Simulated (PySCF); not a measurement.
# C₃H₆FNSi: core binding energies at several levels of theory

How much do the core binding energies of C₃H₆FNSi (`N[SiH2]C#CCF`) depend on the level of theory, and what does each level cost?

Computed with PySCF 2.14.0, with density-fitted response routines of our own, on a single molecule in the gas phase. Atoms count from 0, in the outputs and in this text.

## 1. The starting structure

12 atoms, charge 0, multiplicity 1; geometry from: GFN2-xTB. The atoms were then displaced at random by about 0.01 Å, so the start is not that level's minimum.

Bonds of the start (Å): N0–Si1 1.73, Si1–C2 1.88, C2–C3 1.16, C3–C4 1.48, C4–F5 1.39, N0–H6 1.01, N0–H7 1.04, Si1–H8 1.46, Si1–H9 1.45, C4–H10 1.08, C4–H11 1.10.

## 2. Optimising the geometry at PBE0-D3(BJ)/def2-SVP

Job settings and geometry (Å):

```
{"job": {"xc": "PBE0", "basis": "def2-SVP", "d3": "d3bj", "grid": 1, "shake": 0.01, "kind": "geom"}, "charge": 0, "multiplicity": 1}
N      2.719380     0.129720     0.444320
Si     1.559030    -0.917590    -0.294770
C     -0.225540    -0.347300    -0.183520
C     -1.306750     0.051500    -0.087140
C     -2.697490     0.545760     0.034860
F     -2.724090     1.760640     0.718490
H      2.712170     0.247100     1.443320
H      2.882070     1.059670     0.012610
H      1.669890    -2.172180     0.453390
H      1.912290    -0.972260    -1.701250
H     -3.149890     0.731020    -0.932040
H     -3.311380    -0.144350     0.626840
```

On the command line:

```
$ OMP_NUM_THREADS=1 python probes_run.py task.json out
```

This one command runs all jobs of the session in turn.

Log:

```text
step   0  E = -561.24573891  max force = 0.157056
step   1  E = -561.25744520  max force = 0.019805
step   2  E = -561.25781179  max force = 0.004079
step   3  E = -561.25795686  max force = 0.004017
step   4  E = -561.25800445  max force = 0.003803
step   5  E = -561.25802489  max force = 0.000853
step   6  E = -561.25802748  max force = 0.000542
step   7  E = -561.25802719  max force = 0.001739
step   8  E = -561.25802788  max force = 0.001570
step   9  E = -561.25803023  max force = 0.000403
optimisation converged
```

Wall time 44 s (1 thread of Arm Neoverse V2, shared host); peak memory 0.5 GiB.

Relaxation path:

```csv
step,energy from step 0 (eV),largest force component (eV/Å)
0,0.0000,8.0761
1,-0.3185,1.0184
2,-0.3285,0.2098
3,-0.3325,0.2066
4,-0.3338,0.1956
5,-0.3343,0.0439
6,-0.3344,0.0279
7,-0.3344,0.0894
8,-0.3344,0.0807
9,-0.3345,0.0207
```

Distances of close pairs at the start and the end, largest changes first:

```csv
bond,before (Å),after (Å),change (Å)
C2–C3,1.156,1.219,+0.063
Si1–H9,1.451,1.490,+0.039
Si1–C2,1.877,1.848,-0.029
Si1–H8,1.465,1.490,+0.025
C4–F5,1.394,1.370,-0.024
C3–C4,1.481,1.457,-0.024
N0–H7,1.038,1.015,-0.023
C4–H10,1.083,1.105,+0.021
```

The end geometry stands in the next job.

```csv
at the end point,value
"rotational constants (GHz, main isotopes)","8.327, 0.959, 0.878"
dipole moment (D),0.17
```

## 3. X-ray photoelectron lines: SCAN, X2C

Job settings and geometry (Å):

```
{"job": {"kind": "xps"}, "charge": 0, "multiplicity": 1}
N      2.735994     0.135941     0.361172
Si     1.549252    -0.910293    -0.329510
C     -0.192144    -0.315287    -0.158335
C     -1.327158     0.107358    -0.016471
C     -2.690686     0.595588     0.144422
F     -2.737094     1.771665     0.846487
H      2.774578     0.229975     1.370639
H      2.905627     1.033592    -0.080323
H      1.632872    -2.232256     0.353357
H      1.832041    -1.040028    -1.786917
H     -3.148305     0.755665    -0.848043
H     -3.295008    -0.159380     0.677900
```

Level: delta-SCF UKS SCAN, pcX-2 on the ionised atom, pcseg-1 elsewhere, spin-free X2C.

Log:

```text
ground state, core basis on atom 0 (N), 149 functions
  cycle   1  E = -562.43480899  |g| = 6.86e-01
  cycle   2  E = -562.26578765  |g| = 1.11e+00
  cycle   3  E = -562.51559410  |g| = 2.54e-01
  cycle   4  E = -562.53129607  |g| = 1.08e-01
  cycle   5  E = -562.53404279  |g| = 3.14e-02
  cycle   6  E = -562.53430871  |g| = 6.79e-03
  cycle   7  E = -562.53432086  |g| = 2.41e-03
  cycle   8  E = -562.53432131  |g| = 9.80e-04
  cycle   9  E = -562.53432229  |g| = 3.29e-04
  E(ground) = -562.56961356 Eh
hole in N 1s of atom 0
  cycle   1  E = -546.95805952  |g| = 1.86e+00
  cycle   2  E = -544.65262389  |g| = 2.41e+00
  cycle   3  E = -547.33174204  |g| = 7.72e-01
  cycle   4  E = -547.46458856  |g| = 5.95e-01
  cycle   5  E = -547.58899561  |g| = 3.52e-01
  cycle   6  E = -547.65467167  |g| = 9.56e-02
  cycle   7  E = -547.65834509  |g| = 3.00e-02
  cycle   8  E = -547.65866500  |g| = 8.32e-03
  cycle   9  E = -547.65870554  |g| = 2.60e-03
  cycle  10  E = -547.65870902  |g| = 1.18e-03
  cycle  11  E = -547.65870857  |g| = 3.30e-04
  E(ion) = -547.69273412 Eh   <S^2> = 0.7645   hole on atom = 1.000   binding energy = 404.821 eV
ground state, core basis on atom 1 (Si), 160 functions
  cycle   1  E = -562.61884871  |g| = 2.89e-01
  cycle   2  E = -562.61850846  |g| = 5.93e-02
  cycle   3  E = -562.61529267  |g| = 1.20e-01
  cycle   4  E = -562.61895085  |g| = 2.97e-02
  cycle   5  E = -562.61915088  |g| = 4.93e-03
  cycle   6  E = -562.61915774  |g| = 7.31e-04
  cycle   7  E = -562.61915707  |g| = 1.11e-04
  E(ground) = -562.61478716 Eh
hole in Si 1s of atom 1
  cycle   1  E = -493.67536726  |g| = 4.35e+00
  cycle   2  E = -493.43621092  |g| = 2.26e+00
  cycle   3  E = -493.63117613  |g| = 1.34e+00
  cycle   4  E = -494.43394763  |g| = 7.36e-01
  cycle   5  E = -494.69930380  |g| = 2.30e-01
  cycle   6  E = -494.72602194  |g| = 5.94e-02
  cycle   7  E = -494.72768386  |g| = 2.23e-02
  cycle   8  E = -494.72788866  |g| = 8.68e-03
  cycle   9  E = -494.72792244  |g| = 3.53e-03
  cycle  10  E = -494.72792901  |g| = 6.97e-04
  cycle  11  E = -494.72792990  |g| = 2.41e-04
  E(ion) = -494.73192860 Eh   <S^2> = 0.7521   hole on atom = 1.000   binding energy = 1847.187 eV
hole in Si 2p of atom 1
  cycle   1  E = -558.33731761  |g| = 1.24e+00
  cycle   2  E = -557.92590071  |g| = 1.28e+00
  cycle   3  E = -558.33075755  |g| = 7.58e-01
  cycle   4  E = -558.62699978  |g| = 2.51e-01
  cycle   5  E = -558.65489136  |g| = 8.31e-02
  cycle   6  E = -558.65827639  |g| = 2.62e-02
  cycle   7  E = -558.65867618  |g| = 5.75e-03
  cycle   8  E = -558.65868871  |g| = 2.97e-03
  cycle   9  E = -558.65869238  |g| = 1.06e-03
  cycle  10  E = -558.65869237  |g| = 2.49e-04
  E(ion) = -558.66587795 Eh   <S^2> = 0.7515   hole on atom = 1.003   binding energy = 107.455 eV
  2p3/2 = 107.239 eV   2p1/2 = 107.863 eV
ground state, core basis on atom 2 (C), 149 functions
  cycle   1  E = -562.52386668  |g| = 6.18e-02
  cycle   2  E = -562.52364398  |g| = 4.06e-02
  cycle   3  E = -562.52318222  |g| = 5.77e-02
  cycle   4  E = -562.52402124  |g| = 1.10e-02
  cycle   5  E = -562.52405625  |g| = 2.35e-03
  cycle   6  E = -562.52405749  |g| = 3.23e-04
  E(ground) = -562.56191731 Eh
hole in C 1s of atom 2
  cycle   1  E = -551.28434033  |g| = 1.51e+00
  cycle   2  E = -548.84291449  |g| = 2.41e+00
  cycle   3  E = -551.52386846  |g| = 8.02e-01
  cycle   4  E = -551.71466132  |g| = 5.80e-01
  cycle   5  E = -551.82748748  |g| = 2.90e-01
  cycle   6  E = -551.86506047  |g| = 7.78e-02
  cycle   7  E = -551.86837548  |g| = 2.11e-02
  cycle   8  E = -551.86881176  |g| = 1.30e-02
  cycle   9  E = -551.86905810  |g| = 7.88e-03
  cycle  10  E = -551.86920109  |g| = 6.03e-03
  cycle  11  E = -551.86926692  |g| = 2.71e-03
  cycle  12  E = -551.86927725  |g| = 9.09e-04
  cycle  13  E = -551.86927818  |g| = 3.02e-04
  E(ion) = -551.90620240 Eh   <S^2> = 0.8486   hole on atom = 1.000   binding energy = 289.957 eV
ground state, core basis on atom 3 (C), 149 functions
  cycle   1  E = -562.52416758  |g| = 6.34e-02
  cycle   2  E = -562.52262641  |g| = 8.18e-02
  cycle   3  E = -562.52354978  |g| = 5.60e-02
  cycle   4  E = -562.52437756  |g| = 7.37e-03
  cycle   5  E = -562.52439024  |g| = 1.43e-03
  cycle   6  E = -562.52438924  |g| = 3.14e-04
  E(ground) = -562.56285279 Eh
hole in C 1s of atom 3
  cycle   1  E = -551.26636783  |g| = 1.51e+00
  cycle   2  E = -547.96229535  |g| = 2.62e+00
  cycle   3  E = -551.46775844  |g| = 8.29e-01
  cycle   4  E = -551.67233428  |g| = 6.11e-01
  cycle   5  E = -551.79975489  |g| = 3.19e-01
  cycle   6  E = -551.84577404  |g| = 8.38e-02
  cycle   7  E = -551.84975837  |g| = 2.01e-02
  cycle   8  E = -551.85021220  |g| = 1.11e-02
  cycle   9  E = -551.85042592  |g| = 6.88e-03
  cycle  10  E = -551.85057117  |g| = 5.60e-03
  cycle  11  E = -551.85061009  |g| = 2.85e-03
  cycle  12  E = -551.85062041  |g| = 1.13e-03
  cycle  13  E = -551.85062056  |g| = 5.49e-04
  cycle  14  E = -551.85062116  |g| = 3.07e-04
  E(ion) = -551.88775161 Eh   <S^2> = 0.8539   hole on atom = 1.000   binding energy = 290.484 eV
ground state, core basis on atom 4 (C), 149 functions
  cycle   1  E = -562.52502953  |g| = 6.07e-02
  cycle   2  E = -562.52438438  |g| = 5.69e-02
  cycle   3  E = -562.52428226  |g| = 5.80e-02
  cycle   4  E = -562.52512322  |g| = 1.49e-02
  cycle   5  E = -562.52517296  |g| = 1.67e-03
  cycle   6  E = -562.52517148  |g| = 3.25e-04
  E(ground) = -562.56121691 Eh
hole in C 1s of atom 4
  cycle   1  E = -551.17158363  |g| = 1.50e+00
  cycle   2  E = -547.47372444  |g| = 2.73e+00
  cycle   3  E = -550.99837358  |g| = 1.17e+00
  cycle   4  E = -551.61740641  |g| = 4.82e-01
  cycle   5  E = -551.65926713  |g| = 3.46e-01
  cycle   6  E = -551.71155276  |g| = 1.47e-01
  cycle   7  E = -551.72172042  |g| = 2.42e-02
  cycle   8  E = -551.72195994  |g| = 1.04e-02
  cycle   9  E = -551.72201215  |g| = 5.99e-03
  cycle  10  E = -551.72203911  |g| = 2.83e-03
  cycle  11  E = -551.72205067  |g| = 1.65e-03
  cycle  12  E = -551.72206049  |g| = 9.63e-04
  cycle  13  E = -551.72206302  |g| = 6.04e-04
  cycle  14  E = -551.72206439  |g| = 3.56e-04
  E(ion) = -551.75894353 Eh   <S^2> = 0.7749   hole on atom = 1.000   binding energy = 293.945 eV
ground state, core basis on atom 5 (F), 149 functions
  cycle   1  E = -562.56620380  |g| = 1.18e-01
  cycle   2  E = -562.56583957  |g| = 6.34e-02
  cycle   3  E = -562.56580867  |g| = 6.50e-02
  cycle   4  E = -562.56637567  |g| = 1.09e-02
  cycle   5  E = -562.56640744  |g| = 2.66e-03
  cycle   6  E = -562.56640909  |g| = 2.85e-04
  E(ground) = -562.60494418 Eh
hole in F 1s of atom 5
  cycle   1  E = -536.21637668  |g| = 2.58e+00
  cycle   2  E = -534.20545484  |g| = 2.62e+00
  cycle   3  E = -535.79539842  |g| = 1.48e+00
  cycle   4  E = -536.93005072  |g| = 6.15e-01
  cycle   5  E = -536.97576107  |g| = 4.95e-01
  cycle   6  E = -537.09725544  |g| = 1.56e-01
  cycle   7  E = -537.10884892  |g| = 4.88e-02
  cycle   8  E = -537.11019253  |g| = 4.59e-03
  cycle   9  E = -537.11019995  |g| = 2.22e-03
  cycle  10  E = -537.11020554  |g| = 1.05e-03
  cycle  11  E = -537.11020534  |g| = 4.22e-04
  E(ion) = -537.15509498 Eh   <S^2> = 0.7586   hole on atom = 1.000   binding energy = 692.526 eV
```

Run time: 38 s. Hardware: 1 thread of Arm Neoverse V2, shared host; peak memory 0.53 GiB.

The holes in one table. −ε is the ground-state orbital energy:

```csv
hole,stands for,environment,ΔSCF (eV; 2p as the shell's mean),−ε (eV),⟨S²⟩
N1s on N0,N0,"nitrogen bonded to Si, 2 H",404.82,385.7,0.765
Si1s on Si1,Si1,"silicon bonded to C, N, 2 H",1847.19,1793.9,0.752
Si2p on Si1,Si1,"silicon bonded to C, N, 2 H",107.45,96.6,0.751
C1s on C2,C2,alkyne carbon,289.96,273.5,0.849
C1s on C3,C3,alkyne carbon,290.48 (doubtful),274.0,0.854
C1s on C4,C4,propargylic sp3 CH2 bonded to F,293.94,276.6,0.775
F1s on F5,F5,fluorine on an sp3 carbon,692.53,666.6,0.759
```

Doubtful: the ion did not converge, its hole moved, or its ⟨S²⟩ is well above 0.75. Rows just under that mark are hardly safer.

With the spin-orbit splitting: Si1 2p3/2 107.24, 2p1/2 107.86 eV. The table gives each 2p level as the mean over the whole 2p shell (two parts 2p3/2, one part 2p1/2), which differs a little from the single hole in the log.

## 4. Core-electron binding energies: B3LYP, X2C

Settings changed since step 3:

```diff
@@ -1,2 +1,2 @@
-{"job": {"kind": "xps"}, "charge": 0, "multiplicity": 1}
+{"job": {"kind": "xps", "xc": "B3LYP"}, "charge": 0, "multiplicity": 1}
 N      2.735994     0.135941     0.361172
```

With the program's defaults for keys left out, this is: delta-SCF UKS B3LYP, pcX-2 on the ionised atom, pcseg-1 elsewhere, spin-free X2C.

Log:

```text
ground state, core basis on atom 0 (N), 149 functions
  cycle   1  E = -562.58765987  |g| = 6.62e-01
  cycle   2  E = -562.47270124  |g| = 1.00e+00
  cycle   3  E = -562.66910083  |g| = 1.74e-01
  cycle   4  E = -562.67557148  |g| = 8.48e-02
  cycle   5  E = -562.67725228  |g| = 2.11e-02
  cycle   6  E = -562.67736693  |g| = 3.88e-03
  cycle   7  E = -562.67737087  |g| = 1.05e-03
  cycle   8  E = -562.67737281  |g| = 3.42e-04
  E(ground) = -562.67746987 Eh
hole in N 1s of atom 0
  cycle   1  E = -547.11161987  |g| = 1.87e+00
  cycle   2  E = -546.66159572  |g| = 1.96e+00
  cycle   3  E = -547.75796119  |g| = 3.33e-01
  cycle   4  E = -547.74840972  |g| = 3.15e-01
  cycle   5  E = -547.80129995  |g| = 5.85e-02
  cycle   6  E = -547.80290038  |g| = 1.67e-02
  cycle   7  E = -547.80306783  |g| = 2.61e-03
  cycle   8  E = -547.80307015  |g| = 1.57e-03
  cycle   9  E = -547.80307127  |g| = 5.53e-04
  cycle  10  E = -547.80307194  |g| = 2.30e-04
  E(ion) = -547.80318599 Eh   <S^2> = 0.7583   hole on atom = 1.000   binding energy = 404.750 eV
ground state, core basis on atom 1 (Si), 160 functions
  cycle   1  E = -562.73545712  |g| = 1.66e-01
  cycle   2  E = -562.73542916  |g| = 4.72e-02
  cycle   3  E = -562.73486515  |g| = 5.97e-02
  cycle   4  E = -562.73565558  |g| = 2.14e-02
  cycle   5  E = -562.73576233  |g| = 1.45e-03
  cycle   6  E = -562.73576012  |g| = 3.49e-04
  E(ground) = -562.73588463 Eh
hole in Si 1s of atom 1
  cycle   1  E = -493.83034867  |g| = 4.39e+00
  cycle   2  E = -493.96808407  |g| = 2.09e+00
  cycle   3  E = -494.27615297  |g| = 1.07e+00
  cycle   4  E = -494.70203449  |g| = 6.17e-01
  cycle   5  E = -494.88841857  |g| = 1.56e-01
  cycle   6  E = -494.90017524  |g| = 3.86e-02
  cycle   7  E = -494.90084725  |g| = 1.18e-02
  cycle   8  E = -494.90090779  |g| = 4.10e-03
  cycle   9  E = -494.90091556  |g| = 7.61e-04
  cycle  10  E = -494.90091670  |g| = 2.13e-04
  E(ion) = -494.90105318 Eh   <S^2> = 0.7517   hole on atom = 1.000   binding energy = 1845.880 eV
hole in Si 2p of atom 1
  cycle   1  E = -558.46161870  |g| = 1.23e+00
  cycle   2  E = -558.29302966  |g| = 1.12e+00
  cycle   3  E = -558.61012326  |g| = 5.78e-01
  cycle   4  E = -558.77200877  |g| = 1.73e-01
  cycle   5  E = -558.78515476  |g| = 5.48e-02
  cycle   6  E = -558.78657082  |g| = 1.56e-02
  cycle   7  E = -558.78669241  |g| = 3.19e-03
  cycle   8  E = -558.78669751  |g| = 1.11e-03
  cycle   9  E = -558.78669802  |g| = 3.11e-04
  E(ion) = -558.78684911 Eh   <S^2> = 0.7517   hole on atom = 1.002   binding energy = 107.459 eV
  2p3/2 = 107.243 eV   2p1/2 = 107.862 eV
ground state, core basis on atom 2 (C), 149 functions
  cycle   1  E = -562.66746510  |g| = 4.79e-02
  cycle   2  E = -562.66699251  |g| = 5.01e-02
  cycle   3  E = -562.66733840  |g| = 3.53e-02
  cycle   4  E = -562.66763930  |g| = 6.55e-03
  cycle   5  E = -562.66765091  |g| = 1.52e-03
  cycle   6  E = -562.66765267  |g| = 1.65e-04
  E(ground) = -562.66772420 Eh
hole in C 1s of atom 2
  cycle   1  E = -551.43334564  |g| = 1.52e+00
  cycle   2  E = -550.29401651  |g| = 2.06e+00
  cycle   3  E = -551.84570249  |g| = 5.93e-01
  cycle   4  E = -551.95628350  |g| = 3.22e-01
  cycle   5  E = -552.00377136  |g| = 7.01e-02
  cycle   6  E = -552.00606729  |g| = 3.13e-02
  cycle   7  E = -552.00646713  |g| = 7.47e-03
  cycle   8  E = -552.00653226  |g| = 4.54e-03
  cycle   9  E = -552.00657398  |g| = 2.42e-03
  cycle  10  E = -552.00659124  |g| = 1.69e-03
  cycle  11  E = -552.00659403  |g| = 4.06e-04
  E(ion) = -552.00670276 Eh   <S^2> = 0.7835   hole on atom = 1.000   binding energy = 290.101 eV
ground state, core basis on atom 3 (C), 149 functions
  cycle   1  E = -562.66797516  |g| = 4.95e-02
  cycle   2  E = -562.66699533  |g| = 6.86e-02
  cycle   3  E = -562.66796262  |g| = 2.85e-02
  cycle   4  E = -562.66816667  |g| = 2.78e-03
  cycle   5  E = -562.66817009  |g| = 3.80e-04
  E(ground) = -562.66835919 Eh
hole in C 1s of atom 3
  cycle   1  E = -551.41404380  |g| = 1.52e+00
  cycle   2  E = -548.98544355  |g| = 2.44e+00
  cycle   3  E = -551.71570166  |g| = 7.23e-01
  cycle   4  E = -551.90308371  |g| = 4.33e-01
  cycle   5  E = -551.96713607  |g| = 2.08e-01
  cycle   6  E = -551.98507382  |g| = 5.54e-02
  cycle   7  E = -551.98676791  |g| = 1.05e-02
  cycle   8  E = -551.98687162  |g| = 4.15e-03
  cycle   9  E = -551.98690414  |g| = 2.30e-03
  cycle  10  E = -551.98692230  |g| = 1.64e-03
  cycle  11  E = -551.98692503  |g| = 7.46e-04
  cycle  12  E = -551.98692575  |g| = 1.26e-04
  E(ion) = -551.98710950 Eh   <S^2> = 0.7849   hole on atom = 1.000   binding energy = 290.652 eV
ground state, core basis on atom 4 (C), 149 functions
  cycle   1  E = -562.66791382  |g| = 4.71e-02
  cycle   2  E = -562.66781881  |g| = 3.50e-02
  cycle   3  E = -562.66797542  |g| = 1.82e-02
  cycle   4  E = -562.66802646  |g| = 5.59e-03
  cycle   5  E = -562.66803278  |g| = 1.58e-03
  cycle   6  E = -562.66803395  |g| = 1.21e-04
  E(ground) = -562.66795342 Eh
hole in C 1s of atom 4
  cycle   1  E = -551.31929907  |g| = 1.50e+00
  cycle   2  E = -548.01457828  |g| = 2.61e+00
  cycle   3  E = -551.29745093  |g| = 1.08e+00
  cycle   4  E = -551.79471693  |g| = 3.96e-01
  cycle   5  E = -551.82978479  |g| = 2.52e-01
  cycle   6  E = -551.85658499  |g| = 1.20e-01
  cycle   7  E = -551.86306051  |g| = 1.97e-02
  cycle   8  E = -551.86318018  |g| = 8.03e-03
  cycle   9  E = -551.86321183  |g| = 2.37e-03
  cycle  10  E = -551.86321552  |g| = 9.06e-04
  cycle  11  E = -551.86321624  |g| = 3.75e-04
  E(ion) = -551.86311484 Eh   <S^2> = 0.7607   hole on atom = 1.000   binding energy = 294.015 eV
ground state, core basis on atom 5 (F), 149 functions
  cycle   1  E = -562.71548298  |g| = 8.34e-02
  cycle   2  E = -562.71525751  |g| = 5.25e-02
  cycle   3  E = -562.71542701  |g| = 3.93e-02
  cycle   4  E = -562.71563562  |g| = 6.31e-03
  cycle   5  E = -562.71564758  |g| = 8.58e-04
  cycle   6  E = -562.71564692  |g| = 1.44e-04
  E(ground) = -562.71549511 Eh
hole in F 1s of atom 5
  cycle   1  E = -536.37519238  |g| = 2.60e+00
  cycle   2  E = -534.51370817  |g| = 2.62e+00
  cycle   3  E = -536.25811969  |g| = 1.36e+00
  cycle   4  E = -537.16306124  |g| = 5.12e-01
  cycle   5  E = -537.19129933  |g| = 4.05e-01
  cycle   6  E = -537.27057381  |g| = 1.15e-01
  cycle   7  E = -537.27636360  |g| = 3.45e-02
  cycle   8  E = -537.27693107  |g| = 5.25e-03
  cycle   9  E = -537.27694626  |g| = 1.44e-03
  cycle  10  E = -537.27694804  |g| = 4.85e-04
  E(ion) = -537.27665224 Eh   <S^2> = 0.7556   hole on atom = 1.000   binding energy = 692.226 eV
```

Wall time 48 s (1 thread of Arm Neoverse V2, shared host); peak memory 0.6 GiB.

The holes in one table. −ε is the ground-state orbital energy:

```csv
hole,stands for,environment,ΔSCF (eV; 2p as the shell's mean),−ε (eV),⟨S²⟩
N1s on N0,N0,"nitrogen bonded to Si, 2 H",404.75,389.4,0.758
Si1s on Si1,Si1,"silicon bonded to C, N, 2 H",1845.88,1803.4,0.752
Si2p on Si1,Si1,"silicon bonded to C, N, 2 H",107.45,99.2,0.752
C1s on C2,C2,alkyne carbon,290.10,276.8,0.784
C1s on C3,C3,alkyne carbon,290.65,277.3,0.785
C1s on C4,C4,propargylic sp3 CH2 bonded to F,294.01,279.9,0.761
F1s on F5,F5,fluorine on an sp3 carbon,692.23,672.1,0.756
```

With the spin-orbit splitting: Si1 2p3/2 107.24, 2p1/2 107.86 eV. The table gives each 2p level as the mean over the whole 2p shell (two parts 2p3/2, one part 2p1/2), which differs a little from the single hole in the log.

[end of part 1 of 4]
